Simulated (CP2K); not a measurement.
# AlSiH4SClO (SMILES [SiH3][O][Al]([SH])[Cl]) at PM6

What is the vertical electron affinity of AlSiH4SClO at PM6? 

The calculation is run with CP2K 2026.2.

1 further run of the same task is left out (it didn't finish).

**1. Starting point**

The species is AlSiH4SClO (9 atoms), meant as a singlet with charge 0. SMILES: `[SiH3][O][Al]([SH])[Cl]`. The coordinates come from a PBE0-D4/def2-TZVP relaxation. This is one conformer, not always the lowest.

Bond lengths: Si1–O2 1.629 Å, O2–Al3 1.668 Å, Al3–S4 2.161 Å, Al3–Cl5 2.081 Å, Si1–H6 1.486 Å, Si1–H7 1.486 Å, Si1–H8 1.486 Å, S4–H9 1.345 Å. Some angles: Si1–O2–Al3 165.9°, O2–Al3–S4 120.9°, O2–Al3–Cl5 120.6°, S4–Al3–Cl5 118.4°, O2–Si1–H6 110.2°, O2–Si1–H7 109.3°, O2–Si1–H8 109.9°, Al3–S4–H9 92.0°, H6–Si1–H7 109.1°, H6–Si1–H8 109.2°.

**2. Energy and gradient at PM6**

molecule.xyz reads:

```xyz
9

Si    -1.749200    -0.032600     0.068500
O     -0.122800     0.037600    -0.000700
Al     1.474900     0.512700    -0.068800
S      3.066900    -0.947500    -0.108100
Cl     1.979700     2.531300    -0.117400
H     -2.344900     0.812900    -0.998500
H     -2.188400    -1.438900    -0.123800
H     -2.220900     0.447500     1.393400
H      2.193200    -1.969300    -0.061700
```

mol.inp reads:

```
&GLOBAL
  PROJECT mol
  RUN_TYPE ENERGY_FORCE
  PRINT_LEVEL MEDIUM
&END GLOBAL

&FORCE_EVAL
  METHOD QS
  &DFT
    &QS
      METHOD PM6
      EPS_DEFAULT 1.0E-10
      &SE
        &COULOMB
          CUTOFF [angstrom] 50
          RC_RANGE [angstrom] 0
        &END COULOMB
        &EXCHANGE
          CUTOFF [angstrom] 50
          RC_RANGE [angstrom] 0
        &END EXCHANGE
      &END SE
    &END QS
    &POISSON
      PERIODIC NONE
      POISSON_SOLVER ANALYTIC
    &END POISSON
    &SCF
      SCF_GUESS ATOMIC
      EPS_SCF 1.0E-07
      MAX_SCF 80
      ADDED_MOS 4
      &DIAGONALIZATION
        ALGORITHM STANDARD
      &END DIAGONALIZATION
      &MIXING
        METHOD DIRECT_P_MIXING
        ALPHA 0.4
      &END MIXING
    &END SCF
    &PRINT
      &MOMENTS
        PERIODIC F
        REFERENCE COM
        MAX_MOMENT 1
      &END MOMENTS
      &MO ON
        ENERGIES T
        OCCUPATION_NUMBERS T
        NDIGITS 6
        &EACH
          QS_SCF 0
        &END EACH
        ADD_LAST NUMERIC
      &END MO
      &HIRSHFELD OFF
      &END HIRSHFELD
    &END PRINT
  &END DFT
  &SUBSYS
    &CELL
      ABC 21.4 20.5 18.4
      PERIODIC NONE
    &END CELL
    &TOPOLOGY
      COORD_FILE_NAME molecule.xyz
      COORD_FILE_FORMAT XYZ
      &CENTER_COORDINATES
      &END CENTER_COORDINATES
    &END TOPOLOGY
  &END SUBSYS
  &PRINT
    &FORCES ON
    &END FORCES
  &END PRINT
&END FORCE_EVAL
```

On the command line:

```bash
$ OMP_NUM_THREADS=1 cp2k.psmp -i mol.inp -o mol.out
```

What it wrote:

```text
CP2K| version string:                                       CP2K version 2026.2
[...]
 GLOBAL| Method name                                                        CP2K
[...]
 GLOBAL| Run type                                                   ENERGY_FORCE
[...]
                             - Atoms:                                          9
[...]
                             - Spherical basis functions:                     44
[...]
 Number of electrons:                                                         30
[...]
     1 P_Mix/Diag. 0.40E+00    0.0     0.77193313       -27.7885018883 -2.78E+01
[...]
    34 DIIS/Diag.  0.94E-07    0.0     0.00000009       -33.2401801382  0.00E+00
  *** SCF run converged in    34 steps ***
  Core-core repulsion energy [eV]:                           1588.84160097074027
  Core Hamiltonian energy [eV]:                             -1458.18467323165055
  Two-electron integral energy [eV]:                        -2070.33645788146578
  Electronic energy [eV]:                                   -2493.35290217238344
  Total energy [eV]:                                         -904.51130120164328
  Atomic reference energy [eV]:                               897.16163483470950
  Heat of formation [kcal/mol]:                              -169.48734623162414
[...]
 SE_DIPOLE| Moment [Debye]          0.62469203       1.69664414      -0.04551728
 SE_DIPOLE| Derivative [a.u.]       0.00000000       0.00000000       0.00000000
 ENERGY| Total FORCE_EVAL ( QS ) energy [hartree]            -33.240180138200174
 FORCES| Atomic forces [hartree/bohr]
 FORCES|   Atom     x               y               z               |f|
 FORCES|      1  6.07733101E-03  2.79013581E-03 -1.84498369E-04   6.68975707E-03
 FORCES|      2 -3.28933013E-02 -6.87840814E-03  1.35245010E-03   3.36319920E-02
 FORCES|      3  2.32508230E-02  6.48902999E-03 -9.39821020E-04   2.41576395E-02
 FORCES|      4 -5.03763988E-03  1.11368574E-02  2.77657635E-05   1.22232638E-02
 FORCES|      5 -4.13514380E-03 -2.04222033E-03  1.83698968E-04   4.61560651E-03
 FORCES|      6  5.41817679E-03 -4.00701438E-03  4.97090909E-03   8.37393224E-03
 FORCES|      7  5.31346293E-03  6.64543519E-03  7.49964463E-04   8.54149541E-03
 FORCES|      8  4.90761325E-03 -2.25593132E-03 -6.43584141E-03   8.40202051E-03
 FORCES|      9 -2.90132204E-03 -1.18778842E-02  2.75372409E-04   1.22301935E-02
 FORCES| Sum     8.67361738E-17 -4.09394740E-16 -1.04083409E-17
 FORCES| Total atomic force                                       4.18611456E-16
[...]
```

It took 0.89 s on 1 thread of Intel Xeon 6975P-C (Granite Rapids), shared host; peak memory 0.19 GiB.

**3. The doublet anion**

molecule.xyz is that of step 2.

run.inp reads:

```
&GLOBAL
  PROJECT run
  RUN_TYPE ENERGY_FORCE
  PRINT_LEVEL MEDIUM
&END GLOBAL

&FORCE_EVAL
  METHOD QS
  &DFT
    CHARGE -1
    MULTIPLICITY 2
    UNRESTRICTED_KOHN_SHAM T
    &QS
      METHOD PM6
      EPS_DEFAULT 1.0E-10
      &SE
        &COULOMB
          CUTOFF [angstrom] 50
          RC_RANGE [angstrom] 0
        &END COULOMB
        &EXCHANGE
          CUTOFF [angstrom] 50
          RC_RANGE [angstrom] 0
        &END EXCHANGE
      &END SE
    &END QS
    &POISSON
      PERIODIC NONE
      POISSON_SOLVER ANALYTIC
    &END POISSON
    &SCF
      SCF_GUESS ATOMIC
      EPS_SCF 1.0E-07
      MAX_SCF 40
      &OT
        MINIMIZER DIIS
        PRECONDITIONER FULL_ALL
      &END OT
      &OUTER_SCF
        EPS_SCF 1.0E-07
        MAX_SCF 10
      &END OUTER_SCF
    &END SCF
    &PRINT
      &MOMENTS
        PERIODIC F
        REFERENCE COM
        MAX_MOMENT 1
      &END MOMENTS
      &MO_CUBES
        NLUMO 1
        NHOMO -1
        WRITE_CUBE F
      &END MO_CUBES
      &HIRSHFELD OFF
      &END HIRSHFELD
    &END PRINT
  &END DFT
  &SUBSYS
    &CELL
      ABC 21.4 20.5 18.4
      PERIODIC NONE
    &END CELL
    &TOPOLOGY
      COORD_FILE_NAME molecule.xyz
      COORD_FILE_FORMAT XYZ
      &CENTER_COORDINATES
      &END CENTER_COORDINATES
    &END TOPOLOGY
  &END SUBSYS
  &PRINT
    &FORCES ON
    &END FORCES
  &END PRINT
&END FORCE_EVAL
```

On the command line:

```bash
$ OMP_NUM_THREADS=1 cp2k.psmp -i run.inp > run.out 2>&1
```

What it wrote:

```text
CP2K| version string:                                       CP2K version 2026.2
[...]
 GLOBAL| Method name                                                        CP2K
[...]
 GLOBAL| Run type                                                   ENERGY_FORCE
[...]
                             - Atoms:                                          9
[...]
                             - Spherical basis functions:                     44
[...]
 Number of electrons:                                                         16
[...]
     1 OT DIIS     0.15E+00    0.0     0.11001110       -28.4663217462 -2.85E+01
[...]
    37 OT DIIS     0.15E+00    0.0     0.00000007       -33.2915040477 -7.93E-11
  *** SCF run converged in    37 steps ***
  Core-core repulsion energy [eV]:                           1588.84160097074027
  Core Hamiltonian energy [eV]:                             -1496.14055193136073
  Two-electron integral energy [eV]:                        -1997.21788968728788
  Electronic energy [eV]:                                   -2494.74949677500490
  Total energy [eV]:                                         -905.90789580426451
  Atomic reference energy [eV]:                               897.16163483470950
  Heat of formation [kcal/mol]:                              -201.69358541883727
[...]
 SE_DIPOLE| Moment [Debye]          7.83837714      -2.14421450      -0.26757645
 SE_DIPOLE| Derivative [a.u.]       0.00000000       0.00000000       0.00000000
 *** WARNING in qs_scf_post_se.F:140 :: Printing of MO cube files not ***
 *** implemented for Semi-Empirical method.                           ***
 ENERGY| Total FORCE_EVAL ( QS ) energy [hartree]            -33.291504047712834
 FORCES| Atomic forces [hartree/bohr]
 FORCES|   Atom     x               y               z               |f|
 FORCES|      1  3.87067210E-02  3.75512030E-03 -1.51187021E-03   3.89178228E-02
 FORCES|      2 -9.60543653E-02 -8.63205092E-03  3.85294446E-03   9.65183847E-02
 FORCES|      3  7.91638212E-02 -3.71557884E-02 -2.44301737E-03   8.74838930E-02
 FORCES|      4 -2.66471481E-02  1.74485261E-02  7.43865616E-04   3.18602401E-02
 FORCES|      5 -5.84723434E-03  2.80788908E-02 -1.86705070E-04   2.86818604E-02
 FORCES|      6  3.02951353E-03 -4.71371090E-03  5.96527125E-03   8.18422163E-03
 FORCES|      7  2.69264813E-03  7.63702663E-03  9.96175114E-04   8.15885375E-03
 FORCES|      8  2.36832028E-03 -2.64088020E-03 -7.37969572E-03   8.18798499E-03
 FORCES|      9  2.58772361E-03 -3.77713341E-03 -3.69680669E-05   4.57869161E-03
 FORCES| Sum     2.18575158E-16  7.77156117E-16  3.55618313E-17
 FORCES| Total atomic force                                       8.08091192E-16
[...]
```

Wall time 1.8 s (1 thread of Intel Xeon 6975P-C (Granite Rapids), shared host); peak memory 0.19 GiB.

**4. Outcome**

At PM6:

```
                                                     quantity            value
                             singlet AlSiH4SClO: total energy     -33.24018 Eh
                            singlet AlSiH4SClO: dipole moment           1.81 D
                              singlet AlSiH4SClO: HOMO energy         -9.99 eV
                              singlet AlSiH4SClO: LUMO energy         -0.30 eV
                            singlet AlSiH4SClO: HOMO–LUMO gap          9.69 eV
singlet AlSiH4SClO: heat of formation at this unrelaxed shape  -169.5 kcal/mol
                 singlet AlSiH4SClO: largest force on an atom       1.729 eV/Å
                                  doublet anion: total energy     -33.29150 Eh
     doublet anion: heat of formation at this unrelaxed shape  -201.7 kcal/mol
                      doublet anion: largest force on an atom       4.963 eV/Å
            vertical electron affinity (to the doublet anion)         1.397 eV
```

What this shows: At fixed nuclei the extra electron is bound by 1.40 eV (135 kJ/mol). The largest force (singlet AlSiH4SClO) is 1.73 eV/Å: the shape isn't a stationary point for this species at this level. A minimal valence basis can't be trusted even for the sign of an electron affinity.
